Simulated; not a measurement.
# Sn2As: a trial structure relaxed, part 3 of 4

The task: take a trial cell of Sn2As to zero force and stress.

DFT PBE, scalar-relativistic, plane waves, PAW.

**4. Coarse relaxation, continued**

The end of the coarse run is made exact in the group found at a tolerance of 0.06 Å and reduced to its primitive cell.

input.yaml reads:

```yaml
crystal:
  lattice:
    - [5.5716828939, 0.0, 0.0]
    - [0.0, 5.5716828939, 0.0]
    - [0.0, 0.0, 3.0342318816]
  atoms:
    - { symbol: Sn, position: [0.0, 0.5, 0.0] }
    - { symbol: Sn, position: [0.5, 0.0, 0.0] }
    - { symbol: As, position: [0.5, 0.5, 0.0] }
basis:
  ecutwfc: 420
kpoints:
  mp_grid: { grid: [4, 4, 6] }
hamiltonian:
  xc: pbe
scf:
  occupations: { method: gaussian, width: 0.1 }
  lower_state_search: "off"
output:
  forces: true
  stress: true
  eigenvalues: true
relax:
  adjacent_minimum: "off"
  f_tol: 0.04
  max_steps: 70
  cell: { stress_tol: 0.4 }
```

On the command line:

```console
$ dft run input.yaml --threads 1 --pin off --max-ram 2560MiB --backend cpu --events-out ev --progress --plain --runs-dir out
```

The log of the run:

```text
Warning: RAYON_NUM_THREADS=1 ignored (pool sized by the plan → 1); use --threads N
Engine: dft, x86_64-unknown-linux-gnu
Pseudopotentials: kind: paw
Pseudopotential: Sn, paw, valence charge 14, recommended cutoff 420 eV (normal), Sn.paw
Pseudopotential: As, paw, valence charge 15, recommended cutoff 420 eV (normal), As.paw
Functional definition: PBE
  parameter kappa = 0.804
  parameter beta = 0.06672455060314922
  exchange = pbe_x(kappa = kappa, mu = beta*pi^2/3)
  correlation = pbe_c(beta = beta)
Crystal: 3 atoms, lattice volume = 94.194 Å³
Basis set: ecut = 420 eV, 1839 PW (Γ), exchange–correlation on 80×80×48 points (8 copies of the dense FFT grid, shifted against one another)
Bands: 26, of which v1, the nominal top of the filled ones, is band 22 counted from 1 (21 counted from 0)
Symmetry: 16 space group operations
Space group: P4/mmm (ITA 123), of the structure as read, at distance tolerance 4.5e-5 Å
k-points: 24 of 96
Non-local potential: Sn, projectors of the file, l = 0: 2, l = 1: 2, l = 2: 2, l = 3: 2
Non-local potential: As, projectors of the file, l = 0: 2, l = 1: 2, l = 2: 3, l = 3: 1
PAW form: soft (Blöchl's): semilocal exchange-correlation on the pseudo side does not see the compensation charge
PAW one-centre angular grid: Sn, 590 points (default); XC on 64 Gauss nodes
PAW one-centre angular grid: As, 590 points (default); XC on 64 Gauss nodes
Initial density: superposition of atomic densities (neutral atoms: chi_scale 0, normalization atom), corrected by the library's trained network
Initial wavefunctions: pseudopotential atomic-orbital guess
Functional: x = pbe(κ = 0.804, μ = 0.2195149727645171), c = pbe(β = 0.06672455060314922)
SCF iter   1: F=—  HF=-16903.415890 eV  |F-HF|=—  |Δ(HF+E_count)|=         —  Δρ=8.55e-3  dr2=2.89e-1  ethr=1.77e-3  ⟨swp⟩=6.4  Hψ=2783  notcnv=0
preconditioner: auto → LDOS  [metal: Δε(μ)=0.096 eV  Ē_g=17.588 eV  σ=0.100 eV  W_gap=0.43  n_scr=22 (ndim 8)  ℏωp=22.0 eV  f_vac=0.070  D(μ)=2.59/eV (n_scr^D=10)  β→1.0]
SCF iter   2: F=—  HF=-16903.354385 eV  |F-HF|=—  |Δ(HF+E_count)|=   6.15e-2  Δρ=4.48e-3  dr2=2.06e-2  ethr=6.71e-4  ⟨swp⟩=2.0  Hψ=960  notcnv=0  defer=5
SCF iter   3: F=—  HF=-16903.352610 eV  |F-HF|=—  |Δ(HF+E_count)|=   1.78e-3  Δρ=8.82e-4  dr2=2.03e-3  ethr=4.79e-5  ⟨swp⟩=2.0  Hψ=807  notcnv=0  defer=5
SCF iter   4: F=—  HF=-16903.352434 eV  |F-HF|=—  |Δ(HF+E_count)|=   1.75e-4  Δρ=2.17e-4  dr2=7.60e-5  ethr=4.72e-6  ⟨swp⟩=1.8  Hψ=649  notcnv=0  defer=5
SCF iter   5: F=—  HF=-16903.352457 eV  |F-HF|=—  |Δ(HF+E_count)|=   2.31e-5  Δρ=8.56e-5  dr2=9.29e-6  ethr=1.77e-7  ⟨swp⟩=2.0  Hψ=1137  notcnv=0  defer=5
SCF iter   6: F=—  HF=-16903.352459 eV  |F-HF|=—  |Δ(HF+E_count)|=   2.20e-6  Δρ=3.34e-5  dr2=2.32e-6  ethr=2.16e-8  ⟨swp⟩=2.0  Hψ=1137  notcnv=0  defer=5
SCF iter   7: F=—  HF=-16903.352458 eV  |F-HF|=—  |Δ(HF+E_count)|=   1.19e-6  Δρ=1.27e-5  dr2=3.00e-7  ethr=5.41e-9  ⟨swp⟩=2.0  Hψ=1137  notcnv=0  defer=5
SCF iter   8: F=-16903.352458 eV  HF=-16903.352458 eV  |F-HF|=3.42e-8  |Δ(HF+E_count)|=   7.79e-8  Δρ=5.07e-6  dr2=5.36e-8  ethr=2.33e-10  ⟨swp⟩=6.4  Hψ=2426  notcnv=0
SCF 1 converged in 8 iterations: F = -16903.352458 eV  dr2 = 5.36e-8
relax step   1: F+E_penalty+E_count = -16903.35245828 eV  Δ(F+E_penalty+E_count) = +0.000e0 eV  max|allowed force component| = 2.630e-29 eV/Å  Δτ_max = 0.0000 Å  P = +0.170 GPa  Ω = 94.194 Å³  (8 SCF iters, dr2 threshold 1.00e-7 eV, accepted)
Crystal: 3 atoms, lattice volume = 93.586 Å³
Basis set: ecut = 420 eV, 1861 PW (Γ), exchange–correlation on 80×80×48 points (8 copies of the dense FFT grid, shifted against one another)
Initial density: handed on by an earlier stage of this run
Initial wavefunctions: those handed on with the density
iter 1 solved again at ethr=1.89e-5 eV; its pass at ethr=3.10e-3 eV (dr2=8.12e-3 eV) is discarded
SCF iter   1: F=—  HF=-16903.548702 eV  |F-HF|=—  |Δ(HF+E_count)|=         —  Δρ=2.66e-3  dr2=8.94e-3  ethr=1.89e-5  ⟨swp⟩=2.0  Hψ=3960  notcnv=0
preconditioner: auto → LDOS  [metal: Δε(μ)=0.050 eV  Ē_g=17.717 eV  σ=0.100 eV  W_gap=0.28  n_scr=14 (ndim 8)  ℏωp=22.1 eV  f_vac=0.072  D(μ)=2.08/eV (n_scr^D=8)  β→1.0]
SCF iter   2: F=—  HF=-16903.546319 eV  |F-HF|=—  |Δ(HF+E_count)|=   2.38e-3  Δρ=5.45e-4  dr2=3.04e-4  ethr=1.89e-5  ⟨swp⟩=2.0  Hψ=767  notcnv=0
SCF iter   3: F=—  HF=-16903.546443 eV  |F-HF|=—  |Δ(HF+E_count)|=   1.24e-4  Δρ=1.60e-4  dr2=4.71e-5  ethr=7.07e-7  ⟨swp⟩=2.8  Hψ=1117  notcnv=0
SCF iter   4: F=—  HF=-16903.546467 eV  |F-HF|=—  |Δ(HF+E_count)|=   2.40e-5  Δρ=1.24e-4  dr2=1.84e-5  ethr=1.09e-7  ⟨swp⟩=2.0  Hψ=1141  notcnv=0
SCF iter   5: F=—  HF=-16903.546459 eV  |F-HF|=—  |Δ(HF+E_count)|=   7.33e-6  Δρ=3.11e-5  dr2=2.10e-6  ethr=4.28e-8  ⟨swp⟩=2.0  Hψ=1142  notcnv=0
SCF iter   6: F=-16903.546460 eV  HF=-16903.546460 eV  |F-HF|=1.68e-8  |Δ(HF+E_count)|=   1.02e-6  Δρ=1.14e-5  dr2=2.12e-7  ethr=6.98e-10  ⟨swp⟩=7.5  Hψ=3049  notcnv=0
SCF 2 converged in 6 iterations: F = -16903.546460 eV  dr2 = 2.12e-7
relax step   2: F+E_penalty+E_count = -16903.54646023 eV  Δ(F+E_penalty+E_count) = -1.940e-1 eV  max|allowed force component| = 3.103e-29 eV/Å  Δτ_max = 0.0000 Å  P = +0.442 GPa  Ω = 93.586 Å³  energy of the carried Pulay correction = +2.269e-5 eV  (6 SCF iters, dr2 threshold 3.00e-7 eV, accepted)
Crystal: 3 atoms, lattice volume = 95.115 Å³
Basis set: ecut = 420 eV, 1877 PW (Γ), exchange–correlation on 80×80×48 points (8 copies of the dense FFT grid, shifted against one another)
iter 1 solved again at ethr=2.24e-5 eV; its pass at ethr=3.10e-3 eV (dr2=9.62e-3 eV) is discarded
SCF iter   1: F=—  HF=-16903.550047 eV  |F-HF|=—  |Δ(HF+E_count)|=         —  Δρ=1.70e-3  dr2=9.74e-3  ethr=2.24e-5  ⟨swp⟩=2.0  Hψ=3987  notcnv=0
preconditioner: auto → LDOS  [insulator: Δε(μ)=0.125 eV  Ē_g=17.709 eV  σ=0.100 eV  W_gap=0.61  n_scr=14 (ndim 8)  ℏωp=21.9 eV  f_vac=0.083  D(μ)=1.40/eV (n_scr^D=8)  ε∞_Penn≈2.5  β→1.0]
SCF iter   2: F=—  HF=-16903.547411 eV  |F-HF|=—  |Δ(HF+E_count)|=   2.64e-3  Δρ=5.13e-4  dr2=5.09e-4  ethr=2.24e-5  ⟨swp⟩=2.0  Hψ=783  notcnv=0
SCF iter   3: F=—  HF=-16903.547301 eV  |F-HF|=—  |Δ(HF+E_count)|=   1.10e-4  Δρ=1.40e-4  dr2=4.58e-5  ethr=1.18e-6  ⟨swp⟩=2.0  Hψ=1098  notcnv=0
SCF iter   4: F=—  HF=-16903.547299 eV  |F-HF|=—  |Δ(HF+E_count)|=   1.45e-6  Δρ=5.47e-5  dr2=5.51e-6  ethr=1.06e-7  ⟨swp⟩=2.0  Hψ=1143  notcnv=0
SCF iter   5: F=—  HF=-16903.547296 eV  |F-HF|=—  |Δ(HF+E_count)|=   3.76e-6  Δρ=2.16e-5  dr2=1.11e-6  ethr=1.28e-8  ⟨swp⟩=2.0  Hψ=1136  notcnv=0
SCF iter   6: F=-16903.547295 eV  HF=-16903.547295 eV  |F-HF|=1.71e-8  |Δ(HF+E_count)|=   1.06e-7  Δρ=6.93e-6  dr2=6.89e-8  ethr=6.98e-10  ⟨swp⟩=7.1  Hψ=2884  notcnv=0
SCF 3 converged in 6 iterations: F = -16903.547295 eV  dr2 = 6.89e-8
relax step   3: F+E_penalty+E_count = -16903.54729546 eV  Δ(F+E_penalty+E_count) = -8.352e-4 eV  max|allowed force component| = 1.070e-28 eV/Å  Δτ_max = 0.0000 Å  P = +0.195 GPa  Ω = 95.115 Å³  energy of the carried Pulay correction = -2.640e-4 eV  (6 SCF iters, dr2 threshold 3.00e-7 eV, accepted)
Crystal: 3 atoms, lattice volume = 95.441 Å³
iter 1 solved again at ethr=6.02e-6 eV; its pass at ethr=3.10e-3 eV (dr2=2.59e-3 eV) is discarded
SCF iter   1: F=—  HF=-16903.558912 eV  |F-HF|=—  |Δ(HF+E_count)|=         —  Δρ=9.20e-4  dr2=2.66e-3  ethr=6.02e-6  ⟨swp⟩=2.0  Hψ=3875  notcnv=0
preconditioner: auto → LDOS  [insulator: Δε(μ)=0.142 eV  Ē_g=17.694 eV  σ=0.100 eV  W_gap=0.68  n_scr=14 (ndim 8)  ℏωp=21.8 eV  f_vac=0.080  D(μ)=1.41/eV (n_scr^D=8)  ε∞_Penn≈2.5  β→1.0]
SCF iter   2: F=—  HF=-16903.558230 eV  |F-HF|=—  |Δ(HF+E_count)|=   6.82e-4  Δρ=3.86e-4  dr2=3.56e-4  ethr=6.02e-6  ⟨swp⟩=2.0  Hψ=783  notcnv=0
SCF iter   3: F=—  HF=-16903.558140 eV  |F-HF|=—  |Δ(HF+E_count)|=   9.00e-5  Δρ=1.13e-4  dr2=4.29e-5  ethr=8.27e-7  ⟨swp⟩=2.0  Hψ=1142  notcnv=0
SCF iter   4: F=—  HF=-16903.558137 eV  |F-HF|=—  |Δ(HF+E_count)|=   3.02e-6  Δρ=3.82e-5  dr2=4.44e-6  ethr=9.97e-8  ⟨swp⟩=2.0  Hψ=1138  notcnv=0
SCF iter   5: F=—  HF=-16903.558137 eV  |F-HF|=—  |Δ(HF+E_count)|=   6.08e-8  Δρ=1.50e-5  dr2=7.26e-7  ethr=1.03e-8  ⟨swp⟩=2.0  Hψ=1139  notcnv=0
SCF iter   6: F=-16903.558137 eV  HF=-16903.558137 eV  |F-HF|=5.19e-8  |Δ(HF+E_count)|=   1.43e-7  Δρ=5.59e-6  dr2=4.44e-8  ethr=6.98e-10  ⟨swp⟩=7.0  Hψ=2920  notcnv=0
SCF 4 converged in 6 iterations: F = -16903.558137 eV  dr2 = 4.44e-8
relax step   4: F+E_penalty+E_count = -16903.55813745 eV  Δ(F+E_penalty+E_count) = -1.084e-2 eV  max|allowed force component| = 8.415e-29 eV/Å  Δτ_max = 0.0000 Å  P = -0.270 GPa  Ω = 95.441 Å³  energy of the carried Pulay correction = -2.959e-4 eV  (6 SCF iters, dr2 threshold 3.00e-7 eV, accepted)
Crystal: 3 atoms, lattice volume = 94.893 Å³
iter 1 solved again at ethr=1.47e-7 eV; its pass at ethr=3.10e-3 eV (dr2=6.34e-5 eV) is discarded
SCF iter   1: F=—  HF=-16903.558718 eV  |F-HF|=—  |Δ(HF+E_count)|=         —  Δρ=1.53e-4  dr2=3.18e-5  ethr=1.47e-7  ⟨swp⟩=3.1  Hψ=3606  notcnv=0
preconditioner: auto → LDOS  [insulator: Δε(μ)=0.146 eV  Ē_g=17.709 eV  σ=0.100 eV  W_gap=0.70  n_scr=14 (ndim 8)  ℏωp=21.9 eV  f_vac=0.079  D(μ)=1.46/eV (n_scr^D=8)  ε∞_Penn≈2.5  β→1.0]
SCF iter   2: F=—  HF=-16903.558721 eV  |F-HF|=—  |Δ(HF+E_count)|=   3.04e-6  Δρ=4.33e-5  dr2=3.63e-6  ethr=7.39e-8  ⟨swp⟩=2.0  Hψ=759  notcnv=0
SCF iter   3: F=—  HF=-16903.558721 eV  |F-HF|=—  |Δ(HF+E_count)|=   1.55e-7  Δρ=1.36e-5  dr2=3.47e-7  ethr=8.43e-9  ⟨swp⟩=2.0  Hψ=1143  notcnv=0
SCF iter   4: F=-16903.558721 eV  HF=-16903.558721 eV  |F-HF|=2.37e-8  |Δ(HF+E_count)|=   1.02e-7  Δρ=5.10e-6  dr2=5.33e-8  ethr=6.98e-10  ⟨swp⟩=6.5  Hψ=2797  notcnv=0
SCF 5 converged in 4 iterations: F = -16903.558721 eV  dr2 = 5.33e-8
relax step   5: F+E_penalty+E_count = -16903.55872059 eV  Δ(F+E_penalty+E_count) = -5.831e-4 eV  max|allowed force component| = 9.175e-30 eV/Å  Δτ_max = 0.0000 Å  P = -0.003 GPa  Ω = 94.893 Å³  energy of the carried Pulay correction = -2.088e-4 eV  (4 SCF iters, dr2 threshold 3.00e-7 eV, accepted)
Basis set: ecut = 420 eV, 1861 PW (Γ), exchange–correlation on 80×80×40 points (8 copies of the dense FFT grid, shifted against one another)
Initial wavefunctions: pseudopotential atomic-orbital guess (no wavefunctions were taken with the density)
iter 1 solved again at ethr=1.53e-7 eV; its pass at ethr=3.10e-3 eV (dr2=6.59e-5 eV) is discarded
SCF iter   1: F=—  HF=-16903.558880 eV  |F-HF|=—  |Δ(HF+E_count)|=         —  Δρ=5.41e-5  dr2=3.89e-7  ethr=1.53e-7  ⟨swp⟩=3.0  Hψ=4335  notcnv=0
preconditioner: auto → LDOS  [insulator: Δε(μ)=0.146 eV  Ē_g=17.708 eV  σ=0.100 eV  W_gap=0.70  n_scr=14 (ndim 8)  ℏωp=21.9 eV  f_vac=0.079  D(μ)=1.45/eV (n_scr^D=8)  ε∞_Penn≈2.5  β→1.0]
SCF iter   2: F=—  HF=-16903.558903 eV  |F-HF|=—  |Δ(HF+E_count)|=   2.32e-5  Δρ=7.54e-6  dr2=4.37e-8  ethr=9.05e-10  ⟨swp⟩=2.1  Hψ=1119  notcnv=0
SCF iter   3: F=—  HF=-16903.558903 eV  |F-HF|=—  |Δ(HF+E_count)|=   1.61e-8  Δρ=3.15e-6  dr2=7.85e-9  ethr=1.02e-10  ⟨swp⟩=2.0  Hψ=1143  notcnv=0
SCF iter   4: F=-16903.558903 eV  HF=-16903.558903 eV  |F-HF|=2.00e-10  |Δ(HF+E_count)|=   4.92e-9  Δρ=1.04e-6  dr2=1.16e-9  ethr=4.47e-12  ⟨swp⟩=6.0  Hψ=2651  notcnv=0
SCF 6 converged in 4 iterations: F = -16903.558903 eV  dr2 = 1.16e-9
relax step   6: F+E_penalty+E_count = -16903.55890284 eV  Δ(F+E_penalty+E_count) = -1.822e-4 eV  max|allowed force component| = 1.035e-29 eV/Å  Δτ_max = 0.0000 Å  P = -0.003 GPa  Ω = 94.893 Å³  stress off target by 6.22e-3 GPa  SCF on the basis re-selected at this cell (its energy is not comparable with the rows above)  (4 SCF iters)
basis re-selected at this cell: Δ(F+E_penalty+E_count) = -1.822e-4 eV, ΔP = -0.000 GPa vs the last step (what re-selecting the basis moved, of the pressure what is left beyond the Pulay correction that the steps carried, after the strain that the cell walked since its last selection, with what the two solves' SCF thresholds leave and, on support functions, any second-order correction that the steps lacked; it is no measure of the basis error at this ecutwfc). The dense FFT grid was sized anew with the basis: this SCF ran on 40×40×20 points, the steps before it on 40×40×24, so part of this shift can come from that change (see relax.cell in the input reference). This SCF's stress stands 6.22e-3 GPa from its target on what of the cell is left free (relax.cell.stress_tol is 4.00e-1 GPa) and its largest allowed force component is 1.04e-29 eV/Å (relax.f_tol is 4.00e-2 eV/Å): within both
SCF converged after 4 iterations
Free energy (F): -16903.558903 eV
Harris-Foulkes:  -16903.558903 eV  (|F-HF|=2.00e-10)
Internal energy: -16903.551633 eV  (E = F + TS)
E sigma→0 (E₀):  -16903.555268 eV
Entropy (-TS):   -0.007270 eV (-2.423 meV/atom)
Fermi energy:    7.747231 eV
--- Per-component energies (eV) ---
  E_band       = -522.973314
  E_kinetic    = 473.493373
  E_local      = -4552.565760  (includes V_loc(G=0)·N_el)
  E_nonlocal   = -735.651449
  E_hartree    = 2518.551149
  E_xc         = -843.026760
  E_vxc        = -269.387043  (∫ρ·V_xc dr)
  E_paw        = -10106.241359  (= ΣΔE_a)
  E_vpaw       = -475.965406  (= ΣTr[D̂ρ^β])
  E_aug_tail   = 0.000008  (compensation charges beyond the density's cutoff)
  E_ewald      = -3658.110835
  E_smearing   = -0.007270  (= −TS)
  E_closure    = 0.000000  (closes the sum)
  Σ components = -16903.558903   (vs F -16903.558903, Δ=0.00e0)
--- Forces (eV/Å), atoms counted from 1 ---
  atom   1  Sn     0.00000000    -0.00000000    -0.00000000
  atom   2  Sn     0.00000000    -0.00000000     0.00000000
  atom   3  As    -0.00000000    -0.00000000     0.00000000
  max |Σ_I F_I| component: 1.51e-29 eV/Å
--- Stress (GPa, compression-positive) ---
       -0.006216      -0.000000      -0.000000
       -0.000000      -0.006216      -0.000000
       -0.000000      -0.000000       0.002431
  P = ⅓ Tr σ = -0.0033 GPa (-0.033 kbar)
--- Band table (eV; the first three rows and the last of 24) ---
  k-point 0: bands = ["-28.0849", "-28.0163", "-28.0163", "-27.9420", "-27.9324", "-14.2424", "-14.2313", "-13.9461", "-13.9302", "-13.9187", "-13.8949", "-13.7934", "-13.7934", "-13.7872", "-13.7872", "-4.7688", "-0.2910", "0.2088", "2.8023", "2.8023", "7.5427", "7.5427", "11.1638", "11.4953", "12.1537", "13.4206"]
  k-point 1: bands = ["-28.0713", "-28.0204", "-28.0204", "-27.9416", "-27.9320", "-14.0978", "-14.0844", "-13.9381", "-13.9234", "-13.9127", "-13.8894", "-13.8489", "-13.8489", "-13.8414", "-13.8414", "-4.3162", "0.2207", "0.6945", "3.2634", "3.2634", "8.0827", "8.0827", "8.8251", "11.6124", "11.9503", "13.7507"]
  k-point 2: bands = ["-28.0439", "-28.0285", "-28.0285", "-27.9408", "-27.9312", "-13.9579", "-13.9579", "-13.9478", "-13.9478", "-13.9249", "-13.9100", "-13.9009", "-13.8784", "-13.8019", "-13.7857", "-3.0586", "1.8101", "2.1397", "4.4545", "4.4545", "4.8022", "8.7887", "9.0461", "9.5283", "9.5283", "13.0673"]
  k-point 23: bands = ["-28.0326", "-28.0326", "-28.0301", "-27.9400", "-27.9308", "-14.0162", "-14.0062", "-14.0048", "-13.9973", "-13.9049", "-13.9049", "-13.8886", "-13.8886", "-13.6428", "-13.6428", "-1.7672", "2.5811", "2.5811", "3.3921", "4.6709", "4.6709", "8.2020", "9.8821", "9.8821", "10.9862", "11.3837"]
--- Relaxed structure (5 steps of the walk, 5 accepted, 1 SCFs on fresh bases) ---
  F+E_penalty+E_count = -16903.55890284 eV   max|allowed force component| = 1.035e-29 eV/Å   (the final SCF, on the basis selected at the relaxed cell)
  cell:  # Å, volume = 94.8930 Å³
    - [5.758119679256556, 1.0612854430275325e-33, 0.0]
    - [5.8960302390418475e-34, 5.758119679256556, 0.0]
    - [0.0, 0.0, 2.862019617589347]
  atoms:
    - { symbol: Sn, position: [-3.42063288673479e-36, 0.5, 0.0] }
    - { symbol: Sn, position: [0.5, -1.7913314327900628e-35, 0.0] }
    - { symbol: As, position: [0.5, 0.5, 0.0] }
```

Run time: 44 s. Hardware: 1 thread of Intel Xeon at 2.50GHz (Skylake/Cascade Lake), shared host; peak memory 0.42 GiB.

The steps of the relaxation:

| step | energy from step 1 (eV/cell) | largest force component (eV/Å) | pressure (GPa) | volume (Å³) |
| --- | --- | --- | --- | --- |
| 1 | 0.0000 | 0.0000 | 0.17 | 94.19 |
| 2 | -0.1940 | 0.0000 | 0.44 | 93.59 |
| 3 | -0.1948 | 0.0000 | 0.20 | 95.12 |
| 4 | -0.2057 | 0.0000 | -0.27 | 95.44 |
| 5 | -0.2063 | 0.0000 | 0.00 | 94.89 |
| 6 | -0.2064 | 0.0000 | 0.00 | 94.89 |

Step 1 is the start. Step 6 repeats the geometry before it on a plane-wave basis chosen anew for that cell, so its energy need not be comparable with the rows above.

|  | before | after | change |
| --- | --- | --- | --- |
| a (Å) | 5.572 | 5.758 | +3.3 % |
| b (Å) | 5.572 | 5.758 | +3.3 % |
| c (Å) | 3.034 | 2.862 | -5.7 % |
| volume (Å³/atom) | 31.40 | 31.63 | +0.7 % |
| shortest distance (Å) | 2.786 | 2.862 | +2.7 % |
| space group (0.01 Å) | P4/mmm | P4/mmm | same |

The run keeps the 16 symmetry operations of the start, so it could not have lowered the symmetry.

(Continued in part 4 of 4.)
